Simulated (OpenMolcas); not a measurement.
**Ag³⁺ among point charges: CASSCF and CASPT2 levels and susceptibility**

Aim: the splitting of the states of Ag³⁺ in the field of 4 point charges, its lowest levels with spin-orbit coupling and its magnetic susceptibility.

Program: OpenMolcas 26.06. Level of theory: state-averaged CASSCF and CASPT2, spin-orbit coupling by RASSI with atomic mean-field integrals. These are calculated values, not measurements, unless marked.

## 1. What is computed

* Species: Ag³⁺ (silver, Z = 47, 44 electrons)
* Basis: ANO-RCC-VTZP [7s6p4d2f1g], 68 functions
* Scalar Hamiltonian: DKH2, point nucleus
* Inactive shells: 1s 2s 2p 3s 3p 3d 4s 4p
* Active space: 8 electrons in 5 orbitals (4d)
* Some configurations of this space: 4d8
* Orbitals: optimised for each spin and parity, averaged over all roots

Outer shells as boxes (Hund's rule):

4d8
```
4d [↑↓][↑↓][↑↓][↑ ][↑ ]
```

The ion sits among 4 point charges of -2 e arranged as a square (D4h), 2.13 Å from the ion.

The work runs as a chain of OpenMolcas steps in one folder; each step below is one input file. Labels, J, g values, rates, χT and fits are worked out afterwards by a script from the matrices that RASSI stores. The input lists half of the charges; inversion (Group=XYZ) makes the rest.

## 2. GATEWAY and SEWARD: basis and integrals

Input file a.inp:

```
&GATEWAY
Coord
1

Ag 0.0 0.0 0.0
Basis=ANO-RCC-VTZP
Group=XYZ
NoMove
AngMom=0.0 0.0 0.0
AMFI
XField
2 Angstrom 0
2.130000 0.000000 0.000000 -2.000000
0.000000 2.130000 0.000000 -2.000000
&SEWARD
```

The program printed:

```text
Basis set label: AG.ANO-RCC...7S6P4D2F1G.

      Electronic valence basis set:
      ------------------
      Associated Effective Charge  47.000000 au
      Associated Actual Charge     47.000000 au
      Nuclear Model: Point charge

      Shell  nPrim  nBasis  Cartesian Spherical Contaminant
         s      21       7        X
         p      18       6        X
         d      13       4                 X
         f       6       2                 X
         g       4       1                 X
                  Relativistic Douglas-Kroll-Hess integrals:
                    - DKH order of Hamiltonian: 2
                    - DKH order of Properties : 0
                  Atomic mean-field integrals
```

## 3. Reference wave functions, triplets of even parity, 10 roots

Input file a.inp:

```
&RASSCF
FileOrb=start.orb
Symmetry=1
Spin=3
nActEl=8 0 0
Inactive=9 9
Ras2=5 0
CIRoot=10 10 1
SDav=10
CIMx=300
Iter=120 100
PrWF=0.3
OrbListing=Nothing
MaxOrb=0
>>> COPY $Project.JobIph JOB001
```

start.orb holds the contracted functions of the basis, ordered by shell, or the orbitals of the step before.

The program printed, shortened:

```text
[...]
      Number of active orbitals                  5
[...]
      Spin quantum number                      1.0
[...]
      Active orbitals                            5   0
[...]
      Number of CSFs                            10
      Number of root(s) required                10
[...]
      Convergence after  9 iterations
[...]
      Natural orbitals and occupation numbers for root  1
      sym 1:   1.856031   1.143969   2.000000   1.856031   1.143969
      Natural orbitals and occupation numbers for root  2
      sym 1:   1.143969   1.856031   2.000000   1.856031   1.143969
      Natural orbitals and occupation numbers for root  3
      sym 1:   1.835376   1.835376   2.000000   1.164624   1.164624
::    RASSCF root number  1 Total energy:  -5315.70445944
::    RASSCF root number  2 Total energy:  -5315.70445944
::    RASSCF root number  3 Total energy:  -5315.70275644
[...]
::    RASSCF root number  7 Total energy:  -5315.67823450
::    RASSCF root number  8 Total energy:  -5315.62473170
::    RASSCF root number  9 Total energy:  -5315.58352770
::    RASSCF root number 10 Total energy:  -5315.58352770
```

## 4. CASSCF: singlets of even parity, 15 roots

Input file a.inp:

```
&RASSCF
FileOrb=start.orb
Symmetry=1
Spin=1
nActEl=8 0 0
Inactive=9 9
Ras2=5 0
CIRoot=15 15 1
SDav=15
CIMx=300
Iter=120 100
PrWF=0.3
OrbListing=Nothing
MaxOrb=0
>>> COPY $Project.JobIph JOB002
```

The program printed, shortened:

```text
[...]
      Number of active orbitals                  5
[...]
      Spin quantum number                      0.0
[...]
      Active orbitals                            5   0
[...]
      Number of CSFs                            15
      Number of root(s) required                15
[...]
      Convergence after  7 iterations
[...]
      Natural orbitals and occupation numbers for root  1
      sym 1:   1.999158   0.174250   1.944099   1.941247   1.941247
      Natural orbitals and occupation numbers for root  2
      sym 1:   1.000000   1.000000   2.000000   2.000000   2.000000
      Natural orbitals and occupation numbers for root  3
      sym 1:   1.743294   1.256706   2.000000   1.743294   1.256706
::    RASSCF root number  1 Total energy:  -5315.66705297
::    RASSCF root number  2 Total energy:  -5315.65073504
::    RASSCF root number  3 Total energy:  -5315.63638937
[...]
::    RASSCF root number 12 Total energy:  -5315.54769119
::    RASSCF root number 13 Total energy:  -5315.54769119
::    RASSCF root number 14 Total energy:  -5315.54290418
::    RASSCF root number 15 Total energy:  -5315.43382454
```

## 5. State interaction with spin-orbit coupling

Input file a.inp:

```
&RASSI
NrOfJobIphs=2 10 15
1 2 3 4 5 6 7 8 9 10
1 2 3 4 5 6 7 8 9 10 11 12 13 14 15
IphNames
JOB001
JOB002
EJob
SpinOrbit
DIPRint=1.0
SOCoupling=1000.0
Subsets=2
Property=9
'ANGMOM' 1 'ANGMOM' 2 'ANGMOM' 3 'MLTPL  1' 1 'MLTPL  1' 2 'MLTPL  1' 3
'AMFI' 1 'AMFI' 2 'AMFI' 3
SOProperty=3
'ANGMOM' 1 'ANGMOM' 2 'ANGMOM' 3
```

The program printed:

```text
SPIN-FREE ENERGIES:
  (Shifted by EMIN (a.u.) =      -5315.7044594386)

 SF State       Relative EMIN(au)   Rel lowest level(eV)    D:o, cm**(-1)      L_eff

     1             0.0000000000        0.0000000000              0.0000         3.0
     2             0.0000000000        0.0000000000              0.0000         3.0
     3             0.0017029967        0.0463409021            373.7646         2.4
     4             0.0079260039        0.2156775547           1739.5568         3.0
     5             0.0229888853        0.6255594367           5045.4771         2.9
     6             0.0229888853        0.6255594367           5045.4771         2.9
     7             0.0262249435        0.7136170679           5755.7098         3.0
    11             0.0374064682        1.0178818549           8209.7708         3.1
    12             0.0537243977        1.4619153372          11791.1424         4.0
    13             0.0680700672        1.8522808890          14939.6529         2.4
    14             0.0680700672        1.8522808890          14939.6529         2.4
    15             0.0682888185        1.8582334161          14987.6633         3.2
    16             0.0757757479        2.0619631433          16630.8543         2.4
     8             0.0797277404        2.1695023396          17498.2164         2.0
    17             0.0917108730        2.4955799888          20128.2100         2.2
    18             0.1026339961        2.7928133097          22525.5585         3.9
    19             0.1026339961        2.7928133097          22525.5585         3.9
    10             0.1209317405        3.2907202990          26541.4492         1.3
     9             0.1209317405        3.2907202990          26541.4492         1.3
    20             0.1381563114        3.7594247510          30321.8055         3.7
    21             0.1405144409        3.8235927245          30839.3551         3.8
    22             0.1567682513        4.2658814384          34406.6542         3.9
    23             0.1567682513        4.2658814384          34406.6542         3.9
    24             0.1615552624        4.3961426448          35457.2817         3.9
    25             0.2706348959        7.3643506828          59397.4940         0.3
     Dipole printing threshold changed to   1.00000000E+00
Eigenvalues of complex Hamiltonian:
   -----------------------------------
  (Shifted by EMIN (a.u.) =      -5315.7044594386)

 SO State       Relative EMIN(au)   Rel lowest level(eV)    D:o, cm**(-1)     J-value

     1            -0.0133306910        0.0000000000              0.0000         2.0
     2            -0.0125624235        0.0209056248            168.6152         1.6
     3            -0.0077763089        0.1511424389           1219.0460         3.0
     4            -0.0077763089        0.1511424389           1219.0460         3.0
     5            -0.0059519601        0.2007854970           1619.4442         2.9
     6            -0.0045503250        0.2389259331           1927.0676         3.3
     7            -0.0008826989        0.3387271217           2732.0185         2.8
     8            -0.0008826989        0.3387271217           2732.0185         2.8
     9             0.0055261399        0.5131205110           4138.5960         2.5
    10             0.0098433598        0.6305980494           5086.1163         1.6
    11             0.0098433598        0.6305980494           5086.1163         1.6
    12             0.0134147416        0.7277802968           5869.9440         3.1
    13             0.0176303821        0.8424937195           6795.1701         1.2
    14             0.0186539993        0.8703477617           7019.8281         3.0
    15             0.0186539993        0.8703477617           7019.8281         3.0
    16             0.0235536163        1.0036731326           8095.1697         2.5
    17             0.0235648570        1.0039790075           8097.6368         2.3
    18             0.0257249424        1.0627579273           8571.7208         2.8
    19             0.0326145809        1.2502345419          10083.8216         1.8
    20             0.0326145809        1.2502345419          10083.8216         1.8
    21             0.0348103496        1.3099844525          10565.7372         1.5
    22             0.0436646324        1.5509217598          12509.0276         1.7
    23             0.0549564291        1.8581872021          14987.2905         1.6
    24             0.0654977807        2.1450319912          17300.8498         2.2
    25             0.0654977807        2.1450319913          17300.8498         2.2
    26             0.0712797558        2.3023675501          18569.8466         1.9
    27             0.0762821733        2.4384902633          19667.7504         1.6
    28             0.0798464747        2.5354798453          20450.0241         2.3
    29             0.0856372885        2.6930559161          21720.9608         2.2
    30             0.0856372885        2.6930559162          21720.9608         2.2
    31             0.0887933521        2.7789367821          22413.6367         1.3
    32             0.1038547180        3.1887774282          25719.2245         2.8
    33             0.1038547180        3.1887774282          25719.2245         2.8
    34             0.1176571219        3.5643599724          28748.5020         1.7
    35             0.1205038669        3.6418238482          29373.2903         1.6
    36             0.1217800956        3.6765518006          29653.3901         1.4
    37             0.1217800956        3.6765518006          29653.3901         1.4
    38             0.1241295858        3.7404846864          30169.0436         1.1
    39             0.1252466782        3.7708823186          30414.2170         1.3
    40             0.1406664994        4.1904770305          33798.4766         3.0
    41             0.1424092078        4.2378985420          34180.9569         3.2
Weights of the five most important spin-orbit-free states for each spin-orbit state.

 SO State  Total energy (au)           Spin-free states, spin, and weights
 -------------------------------------------------------------------------------------------------------
    1        -0.013331       2 1.0  0.4591    1 1.0  0.4591    3 1.0  0.0568   15 0.0  0.0073   11 0.0  0.0073
    2        -0.012562       2 1.0  0.4750    1 1.0  0.4750    5 1.0  0.0169    6 1.0  0.0169   12 0.0  0.0162
    3        -0.007776       2 1.0  0.5501    4 1.0  0.2210    3 1.0  0.1775    7 1.0  0.0225    6 1.0  0.0213
    4        -0.007776       1 1.0  0.5501    4 1.0  0.2210    3 1.0  0.1775    7 1.0  0.0225    5 1.0  0.0213
    5        -0.005952       3 1.0  0.7907   11 0.0  0.0628    5 1.0  0.0537    6 1.0  0.0537    2 1.0  0.0151
    6        -0.004550       4 1.0  0.4895    1 1.0  0.2021    2 1.0  0.2021    6 1.0  0.0512    5 1.0  0.0512
    7        -0.000883       3 1.0  0.6339    4 1.0  0.1365    6 1.0  0.0732    7 1.0  0.0542    2 1.0  0.0489
    8        -0.000883       3 1.0  0.6339    4 1.0  0.1365    5 1.0  0.0732    7 1.0  0.0542    1 1.0  0.0489
    9         0.005526       1 1.0  0.3557    2 1.0  0.3557    6 1.0  0.1156    5 1.0  0.1156    7 1.0  0.0370
   10         0.009843       4 1.0  0.5124    2 1.0  0.2593    1 1.0  0.1251    7 1.0  0.0529    3 1.0  0.0309
   11         0.009843       4 1.0  0.5124    1 1.0  0.2593    2 1.0  0.1251    7 1.0  0.0529    3 1.0  0.0309
   12         0.013415       7 1.0  0.4205    6 1.0  0.1718    5 1.0  0.1718    1 1.0  0.1157    2 1.0  0.1157
```

These steps: 4.9 s of run time, 1 thread, shared host.

States without spin-orbit coupling:

```csv
state,degeneracy,E (cm-1),free-ion L (%)
3E,2,0,F (98)
3A2,1,374,F (60)
3B1,1,1740,F (100)
3E,2,5045,F (93)
3B2,1,5756,F (100)
1A1,1,8210,G (50)
1A2,1,11791,G (100)
1E,2,14940,D (86)
1A1,1,14988,G (55)
1B1,1,16631,D (84)
3A2,1,17498,P (60)
1B2,1,20128,D (90)
1E,2,22526,G (94)
3E,2,26541,P (91)
1B1,1,30322,G (84)
1B2,1,30839,G (90)
1E,2,34407,G (93)
1A1,1,35457,G (95)
1A1,1,59397,S (94)
```

With spin-orbit coupling:

```tsv
E (cm-1)	Degeneracy	Label	2S+1	g
0.0	1	A1	3	
168.6	1	A2	3	
1219	2	E	3	0.00 0.00 2.75
1619	1	A1	3	
1927	1	B2	3	
2732	2	E	3	0.00 0.00 0.42
4139	1	B1	3	
5086	2	E	3	0.00 0.00 5.65
5870	1	B1	3	
6795	1	B2	3	
7020	2	E	3	0.00 0.00 0.62
8095	1	A1	3	
8098	1	B2	3	
8572	1	A2	3	
10084	2	E	3	0.00 0.00 0.51
10566	1	B1	3	
12509	1	A1	1	
14987	1	A2	1	
17301	2	E	1	0.00 0.00 2.31
18570	1	A1	1	
19668	1	B1	1	
20450	1	A1	3	
21721	2	E	3	0.00 0.00 2.61
22414	1	B2	1
```

Principal g values are given for doublets only; a zero marks a field direction without first-order Zeeman splitting.

Powder χT (cm³ K/mol): 0.05 at 2 K, 0.11 at 5 K, 0.23 at 10 K, 0.46 at 20 K, 1.12 at 50 K, 1.93 at 100 K, 2.35 at 150 K, 2.58 at 200 K, 2.73 at 250 K, 2.85 at 300 K.

Orbitals of the lowest block (energies include the constant potential of the surroundings):

```
shell     space  energy (hartree)  mean occupation  ⟨r²⟩ (bohr²)
   1s  inactive         -941.4991            2.000       0.00127
   2s  inactive         -141.3892            2.000        0.0213
   2p  inactive         -126.6150            6.000        0.0169
   3s  inactive          -26.8688            2.000         0.154
   3p  inactive          -21.8769            6.000         0.155
   3d  inactive          -13.9830           10.000         0.141
   4s  inactive           -3.7217            2.000         0.941
   4p  inactive           -2.1672            6.000          1.12
   4d      RAS2                              8.000          1.85
```

## 6. CASPT2: IPEA 0.25, imaginary shift 0.1 (closed shells correlated: 4s 4p)

Input file a.inp:

```
>>> COPY JOB001 $Project.JobIph
&CASPT2
Multistate=10 1 2 3 4 5 6 7 8 9 10
NoMult
Frozen=8 6
IPEA=0.25
Imaginary=0.1
MaxIter=60
WThr=0.0 0.3 0.05
PrWF=0.5
NoMix
>>> COPY JOB002 $Project.JobIph
&CASPT2
Multistate=15 1 2 3 4 5 6 7 8 9 10 11 12 13 14 15
NoMult
Frozen=8 6
IPEA=0.25
Imaginary=0.1
MaxIter=60
WThr=0.0 0.3 0.05
PrWF=0.5
NoMix
```

The program printed, shortened:

```text
[...]
      Active orbitals                            5   0
[...]
      E2 (Variational):          -0.4432467363
      Total energy:           -5316.1477061749
[...]
::    CASPT2 Root  1     Total energy:  -5316.14770617
::    CASPT2 Root  2     Total energy:  -5316.14770617
[...]
::    CASPT2 Root 12     Total energy:  -5316.00147638
::    CASPT2 Root 13     Total energy:  -5316.00147639
::    CASPT2 Root 14     Total energy:  -5315.99711651
::    CASPT2 Root 15     Total energy:  -5315.91079051
```

Time for this run: 2.9 s (1 thread, shared host).

SS-CASPT2: lowest energy less the reference's lowest, -0.4475 hartree; reference weights 0.938 to 0.945.

Spin-free states, with their symmetry labels:

```csv
state,degeneracy,E (cm-1),free-ion L (%)
3A2,1,0,F (60)
3E,2,938,F (98)
3B1,1,3292,F (100)
3E,2,5975,F (93)
3B2,1,7473,F (100)
1A1,1,7566,G (50)
1A2,1,10065,G (100)
1E,2,12997,D (86)
1A1,1,14596,G (55)
1B1,1,15462,D (84)
3A2,1,16783,P (60)
1B2,1,18957,D (90)
1E,2,20384,G (94)
3E,2,24914,P (91)
1B1,1,28715,G (84)
1B2,1,29052,G (90)
1E,2,33032,G (93)
1A1,1,33989,G (95)
1A1,1,52935,S (94)
```

With spin-orbit coupling:

```json
{"E (cm-1)": "0", "Degeneracy": "1", "Label": "A1", "2S+1": "3", "g": ""}
{"E (cm-1)": "320", "Degeneracy": "1", "Label": "A2", "2S+1": "3", "g": ""}
{"E (cm-1)": "750", "Degeneracy": "1", "Label": "A1", "2S+1": "3", "g": ""}
{"E (cm-1)": "1010", "Degeneracy": "2", "Label": "E", "2S+1": "3", "g": "0.00 0.00 1.40"}
{"E (cm-1)": "2400", "Degeneracy": "1", "Label": "B2", "2S+1": "3", "g": ""}
{"E (cm-1)": "2420", "Degeneracy": "2", "Label": "E", "2S+1": "3", "g": "0.00 0.00 3.19"}
{"E (cm-1)": "4310", "Degeneracy": "1", "Label": "B1", "2S+1": "3", "g": ""}
{"E (cm-1)": "5620", "Degeneracy": "2", "Label": "E", "2S+1": "3", "g": "0.00 0.00 5.75"}
{"E (cm-1)": "6360", "Degeneracy": "1", "Label": "B1", "2S+1": "3", "g": ""}
{"E (cm-1)": "7230", "Degeneracy": "1", "Label": "B2", "2S+1": "3", "g": ""}
{"E (cm-1)": "7240", "Degeneracy": "2", "Label": "E", "2S+1": "3", "g": "0.00 0.00 0.67"}
{"E (cm-1)": "7880", "Degeneracy": "1", "Label": "A1", "2S+1": "3", "g": ""}
{"E (cm-1)": "8310", "Degeneracy": "1", "Label": "B2", "2S+1": "3", "g": ""}
{"E (cm-1)": "8740", "Degeneracy": "1", "Label": "A2", "2S+1": "3", "g": ""}
{"E (cm-1)": "10380", "Degeneracy": "2", "Label": "E", "2S+1": "3", "g": "0.00 0.00 0.81"}
{"E (cm-1)": "11060", "Degeneracy": "1", "Label": "B1", "2S+1": "3", "g": ""}
{"E (cm-1)": "11390", "Degeneracy": "1", "Label": "A1", "2S+1": "1", "g": ""}
{"E (cm-1)": "12600", "Degeneracy": "1", "Label": "A2", "2S+1": "1", "g": ""}
{"E (cm-1)": "15380", "Degeneracy": "2", "Label": "E", "2S+1": "1", "g": "0.00 0.00 1.93"}
{"E (cm-1)": "17490", "Degeneracy": "1", "Label": "A1", "2S+1": "1", "g": ""}
{"E (cm-1)": "17930", "Degeneracy": "1", "Label": "B1", "2S+1": "1", "g": ""}
{"E (cm-1)": "19020", "Degeneracy": "1", "Label": "A1", "2S+1": "3", "g": ""}
{"E (cm-1)": "19970", "Degeneracy": "2", "Label": "E", "2S+1": "3", "g": "0.00 0.00 2.48"}
{"E (cm-1)": "20500", "Degeneracy": "1", "Label": "B2", "2S+1": "1", "g": ""}
```

Powder χT (cm³ K/mol): 0.02 at 2 K, 0.05 at 5 K, 0.10 at 10 K, 0.20 at 20 K, 0.50 at 50 K, 0.99 at 100 K, 1.41 at 150 K, 1.75 at 200 K, 2.01 at 250 K, 2.21 at 300 K.

## 7. The methods side by side

A. CASSCF
B. SS-CASPT2, IPEA 0.25, imaginary shift 0.1 (closed shells correlated: 4s 4p)

```csv
method,ground state,first state of that spin (cm-1),first gap with spin-orbit (cm-1),χT at 300 K
A,3E,3A2 373.8,168.6,2.85
B,3A2,3E 938.5,318.2,2.21
```

## 8. What came out

| quantity | value |
| --- | --- |
| method | SS-CASPT2, IPEA 0.25, imaginary shift 0.1 (closed shells correlated: 4s 4p) |
| spin-free ground state | 3A2, 1-fold in its orbital part |
| first state of the same spin within the active space | 3E at 938 cm⁻¹ |
| lowest level | 1-fold A1 |
| next level | 318.2 cm⁻¹ |
| χT at 300 K | 2.21 cm³ K/mol |
| effective moment at 300 K | 4.21 μB |

Cost by method:

```
                                              method  time of its own steps  time with the reference
                                           A. CASSCF                  4.9 s                    4.9 s
B. SS-CASPT2, IPEA 0.25, imaginary shift 0.1, +4s 4p                  2.9 s                    7.7 s
```

Times are of one thread on a shared host.

What this shows: The spin-free ground state (3A2) comes to 60 % from free-ion F terms and keeps the highest spin of the shell. χT at 300 K is 2.21, against 1.00 cm³ K/mol for the spin alone, so orbital moment adds to it. The field of point charges can differ much from that of real complexes. Point charges carry no covalency, so the field is a model and not that of real ligands.

Of two timed runs behind this, the shorter took 2.9 s of wall time and the longer 4.9 s, on one thread (processor not recorded).
